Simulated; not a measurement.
# Mg on a two-dimensional sheet of C of the honeycomb type: an adsorbate along a line and in height

Aim: map the energy of Mg on a two-dimensional sheet of C of the honeycomb type (8 atoms of substrate and one adsorbate in a 2 × 2 cell) over two coordinates, and find its wells, ridges and stiffness.

Method: DFT PBE+D3(BJ), scalar-relativistic, plane waves, PAW.

13 further runs of the same task are left out: 13 set aside as unsound or not needed. Runs told in other sessions of the task aren't counted.

### Step 1. The structure to begin with

The structure is hexagonal, space group P6/mmm (No. 191). Conventional cell: a = 2.466 Å, b = 2.466 Å, c = 28.000 Å, α = 90.00°, β = 90.00°, γ = 120.00°. Around C (site symmetry -6m2) lie 3 C at 1.42 Å.

Structure file:

```
C
1.0
     2.46570    0.00000    0.00000
    -1.23285    2.13536    0.00000
     0.00000    0.00000   28.00000
C
2
Direct
  0.33333 0.66667 0.50000
  0.66667 0.33333 0.50000
```

This sheet was relaxed beforehand with the same method; its gap on the mesh is none (metal).

### Step 2. Setting up the map

Atoms count from 1 in the order of the input.

Mg is moved along a line over the surface and along the normal, above a rigid substrate.

The axes are (1) position of Mg9 along the long diagonal of the hexagonal surface cell, from above C1: 9 values from 0.00 to 3.80 Å, periodic; (2) height of Mg9 above the plane of C1: 7 values from 1.19 to 3.93 Å.

Nothing else is relaxed. Points are written as (first, second).

Below, 8 of the grid's runs; all are launched alike.

### Step 3. Point (0.00 Å, 2.73 Å)

The cell repeats along c, and a dipole correction in the vacuum removes the field between the copies.

Contents of input.yaml:

```yaml
crystal:
  lattice:
    - [4.9314011428, 1.0e-10, 0.0]
    - [-2.4657005715, 4.2707186659, 0.0]
    - [0.0, 0.0, 17.0]
  atoms:
    - { symbol: C, position: [0.1666666667, 0.3333333333, 0.2352941176] }
    - { symbol: C, position: [0.1666666667, 0.8333333333, 0.2352941176] }
    - { symbol: C, position: [0.6666666667, 0.3333333333, 0.2352941176] }
    - { symbol: C, position: [0.6666666667, 0.8333333333, 0.2352941176] }
    - { symbol: C, position: [0.3333333333, 0.1666666667, 0.2352941176] }
    - { symbol: C, position: [0.3333333333, 0.6666666667, 0.2352941176] }
    - { symbol: C, position: [0.8333333333, 0.1666666667, 0.2352941176] }
    - { symbol: C, position: [0.8333333333, 0.6666666667, 0.2352941176] }
    - { symbol: Mg, position: [0.1666666667, 0.3333333333, 0.3958823529] }
basis:
  ecutwfc: 420
kpoints:
  mp_grid: { grid: [6, 6, 1] }
hamiltonian:
  xc: pbe
  pseudopotentials: { kind: paw, paw: { folder: soft_1 } }
  dispersion: d3bj
scf:
  occupations: { method: gaussian, width: 0.1 }
output:
  forces: true
  eigenvalues: true
efield:
  axis: 3
  dipole_correction: true
  ramp_width: 0.04
```

Run with:

```bash
$ dft run input.yaml --threads 1 --pin off --max-ram 3072MiB --backend cpu --events-out ev --progress --plain --runs-dir out
```

Standard output (excerpt; [...] marks lines left out):

```text
Warning: RAYON_NUM_THREADS=1 ignored (pool sized by the plan → 1); use --threads N
[...]
Pseudopotentials: kind: paw
Pseudopotential: C, paw, valence charge 4, recommended cutoff 420 eV (normal), <dir>
Pseudopotential: Mg, paw, valence charge 10, recommended cutoff 420 eV (normal), <dir>
Functional definition: PBE
[...]
Crystal: 9 atoms, lattice volume = 358.031 Å³
Basis set: ecut = 420 eV, 6999 PW (Γ), exchange–correlation on 72×72×240 points (8 copies of the dense FFT grid, shifted against one another)
Bands: 30, of which v1, the nominal top of the filled ones, is band 21 counted from 1 (20 counted from 0)
Symmetry: 6 space group operations
Space group: P3m1 (ITA 156), of the structure as read, at distance tolerance 7.1e-5 Å
k-points: 7 of 36 (time reversal used)
[...]
SCF iter   1: F=—  HF=-3938.911110 eV  |F-HF|=—  |Δ(HF+E_count)|=         —  Δρ=6.43e-2  dr2=4.27e1  ethr=3.10e-3  p=0.000 e·Å  D=1.93e-6 V/Å  ΔV_dip=-0.00 eV  dr2_dipole=6.75e0  V_vac-E_F(+/−)=6.00/6.00 eV  ⟨swp⟩=9.7  Hψ=1210  notcnv=0
[...]
SCF iter  17: F=-3930.787198 eV  HF=-3930.787198 eV  |F-HF|=3.53e-8  |Δ(HF+E_count)|=   2.19e-8  Δρ=9.35e-7  dr2=2.95e-8  ethr=2.38e-10  p=-0.109 e·Å  D=-5.53e-2 V/Å  ΔV_dip=0.94 eV  dr2_dipole=8.89e-9  V_vac-E_F(+/−)=4.31/3.37 eV  ⟨swp⟩=6.6  Hψ=729  notcnv=0
[...]
SCF converged after 17 iterations
Free energy (F): -3930.787198 eV
[...]
E sigma→0 (E₀):  -3930.786173 eV
Entropy (-TS):   -0.002051 eV (-0.228 meV/atom)
Fermi energy:    -0.877025 eV
Dipole field:    D = -0.055427 V/Å  (p = -0.109667 e·Å, saw-weighted, corrected)
Work function:   Φ+ = 4.3136 eV   Φ− = 3.3713 eV
Levels:          The Fermi level and band energies are counted from a zero that moves with the ramp; work functions are not
[...]
--- Forces (eV/Å), atoms counted from 1 ---
  atom   1  C     -0.00000000    -0.00000000    -0.12889694
  atom   2  C      0.02646663     0.01528052    -0.06679004
  atom   3  C      0.00000000    -0.03056103    -0.06679004
  atom   4  C     -0.02646663     0.01528052    -0.06679004
  atom   5  C      0.22631573    -0.13066345    -0.20523782
  atom   6  C     -0.00000000     0.26132689    -0.20523782
  atom   7  C     -0.22631573    -0.13066345    -0.20523782
  atom   8  C      0.00000000     0.00000000     0.12667307
[...]
--- Band table (eV; the first three rows and the last of 7) ---
[...]
```

Wall time 14 s (1 thread of Arm Neoverse V2, shared host); peak memory 0.43 GiB.

This gives gap on the mesh 0.26 eV (a mesh can miss band crossings, so it may be none); dipole along +c -0.110 e·Å per cell.

### Step 4. Point (1.90 Å, 3.93 Å)

Edit input.yaml of step 3 so:

```diff
@@ -14,3 +14,3 @@
     - { symbol: C, position: [0.8333333333, 0.6666666667, 0.2352941176] }
-    - { symbol: Mg, position: [0.1666666667, 0.3333333333, 0.3958823529] }
+    - { symbol: Mg, position: [0.3888888889, 0.1111111111, 0.4664705882] }
 basis:
```

Run with:

```bash
$ dft run input.yaml --threads 1 --pin off --max-ram 3072MiB --backend cpu --events-out ev --progress --plain --runs-dir out
```

Standard output (excerpt; [...] marks lines left out):

```text
Warning: RAYON_NUM_THREADS=1 ignored (pool sized by the plan → 1); use --threads N
[...]
Pseudopotentials: kind: paw
Pseudopotential: C, paw, valence charge 4, recommended cutoff 420 eV (normal), <dir>
Pseudopotential: Mg, paw, valence charge 10, recommended cutoff 420 eV (normal), <dir>
Functional definition: PBE
[...]
Crystal: 9 atoms, lattice volume = 358.031 Å³
Basis set: ecut = 420 eV, 6999 PW (Γ), exchange–correlation on 72×72×240 points (8 copies of the dense FFT grid, shifted against one another)
Bands: 30, of which v1, the nominal top of the filled ones, is band 21 counted from 1 (20 counted from 0)
Symmetry: 2 space group operations
Space group: Cm (ITA 8), of the structure as read, at distance tolerance 7.1e-5 Å
k-points: 13 of 36 (time reversal used)
[...]
SCF converged after 20 iterations
Free energy (F): -3930.940794 eV
[...]
E sigma→0 (E₀):  -3930.936898 eV
Entropy (-TS):   -0.007792 eV (-0.866 meV/atom)
Fermi energy:    -1.294089 eV
Dipole field:    D = 0.006559 V/Å  (p = 0.012977 e·Å, saw-weighted, corrected)
Work function:   Φ+ = 4.1339 eV   Φ− = 4.2455 eV
Levels:          The Fermi level and band energies are counted from a zero that moves with the ramp; work functions are not
[...]
--- Forces (eV/Å), atoms counted from 1 ---
  atom   1  C     -0.01003305     0.00579258     0.01100618
  atom   2  C     -0.00189138    -0.02011753     0.01431764
  atom   3  C      0.01647661     0.01169675     0.01431764
  atom   4  C      0.00218838    -0.00126346     0.02108555
  atom   5  C     -0.01019965     0.00588877     0.02588135
  atom   6  C      0.00133949    -0.00352487     0.01435715
  atom   7  C      0.00372237     0.00060240     0.01435715
  atom   8  C     -0.00180533     0.00104231     0.01189202
[...]
--- Band table (eV; the first three rows and the last of 13) ---
[...]
```

Wall time 28 s (1 thread of Arm Neoverse V2, shared host); peak memory 0.46 GiB.

Read from this run: work function 4.13 eV (top face), 4.25 eV (bottom face); dipole along +c 0.013 e·Å per cell.

### Step 5. The run at (0.00 Å, 1.57 Å)

Edit input.yaml of step 4 so:

```diff
@@ -14,3 +14,3 @@
     - { symbol: C, position: [0.8333333333, 0.6666666667, 0.2352941176] }
-    - { symbol: Mg, position: [0.3888888889, 0.1111111111, 0.4664705882] }
+    - { symbol: Mg, position: [0.1666666667, 0.3333333333, 0.3276470588] }
 basis:
```

Run with:

```bash
$ dft run input.yaml --threads 1 --pin off --max-ram 3072MiB --backend cpu --events-out ev --progress --plain --runs-dir out
```

Standard output (excerpt; [...] marks lines left out):

```text
[...]
SCF converged after 14 iterations
Free energy (F): -3926.060863 eV
[...]
E sigma→0 (E₀):  -3926.051175 eV
Entropy (-TS):   -0.019377 eV (-2.153 meV/atom)
Fermi energy:    -0.884431 eV
Dipole field:    D = -0.025606 V/Å  (p = -0.050665 e·Å, saw-weighted, corrected)
Work function:   Φ+ = 4.1011 eV   Φ− = 3.6658 eV
Levels:          The Fermi level and band energies are counted from a zero that moves with the ramp; work functions are not
[...]
--- Forces (eV/Å), atoms counted from 1 ---
  atom   1  C     -0.00000000     0.00000000   -15.00904812
  atom   2  C     -0.41221945    -0.23799501     0.04007738
  atom   3  C     -0.00000000     0.47599002     0.04007738
  atom   4  C      0.41221945    -0.23799501     0.04007738
  atom   5  C      0.69143746    -0.39920160    -0.52892881
  atom   6  C     -0.00000000     0.79840321    -0.52892881
  atom   7  C     -0.69143746    -0.39920160    -0.52892881
  atom   8  C      0.00000000     0.00000000    -0.37109190
[...]
--- Band table (eV; the first three rows and the last of 7) ---
[...]
```

It took 8.7 s on 1 thread of Arm Neoverse V2, shared host; peak memory 0.42 GiB.

This gives work function 4.10 eV (top face), 3.67 eV (bottom face); dipole along +c -0.051 e·Å per cell.

### Step 6. The run at (0.00 Å, 2.33 Å)

Edit input.yaml of step 5 so:

```diff
@@ -14,3 +14,3 @@
     - { symbol: C, position: [0.8333333333, 0.6666666667, 0.2352941176] }
-    - { symbol: Mg, position: [0.1666666667, 0.3333333333, 0.3276470588] }
+    - { symbol: Mg, position: [0.1666666667, 0.3333333333, 0.3723529412] }
 basis:
```

Run with:

```bash
$ dft run input.yaml --threads 1 --pin off --max-ram 3072MiB --backend cpu --events-out ev --progress --plain --runs-dir out
```

Standard output (excerpt; [...] marks lines left out):

```text
[...]
SCF converged after 20 iterations
Free energy (F): -3930.226377 eV
[...]
E sigma→0 (E₀):  -3930.211053 eV
Entropy (-TS):   -0.030647 eV (-3.405 meV/atom)
Fermi energy:    -0.870709 eV
Dipole field:    D = -0.056767 V/Å  (p = -0.112320 e·Å, saw-weighted, corrected)
Work function:   Φ+ = 4.3637 eV   Φ− = 3.3987 eV
Levels:          The Fermi level and band energies are counted from a zero that moves with the ramp; work functions are not
[...]
--- Forces (eV/Å), atoms counted from 1 ---
  atom   1  C     -0.00000000    -0.00000000    -0.33915737
  atom   2  C     -0.00097673    -0.00056392    -0.12569636
  atom   3  C     -0.00000000     0.00112783    -0.12569636
  atom   4  C      0.00097673    -0.00056392    -0.12569636
  atom   5  C      0.42991779    -0.24821315    -0.25601363
  atom   6  C     -0.00000000     0.49642630    -0.25601363
  atom   7  C     -0.42991779    -0.24821315    -0.25601363
  atom   8  C      0.00000000     0.00000000     0.11204734
[...]
--- Band table (eV; the first three rows and the last of 7) ---
[...]
```

Wall time 15 s (1 thread of Arm Neoverse V2, shared host); peak memory 0.43 GiB.

From the log: work function 4.36 eV (top face), 3.40 eV (bottom face); dipole along +c -0.112 e·Å per cell.

[end of part 1 of 2]
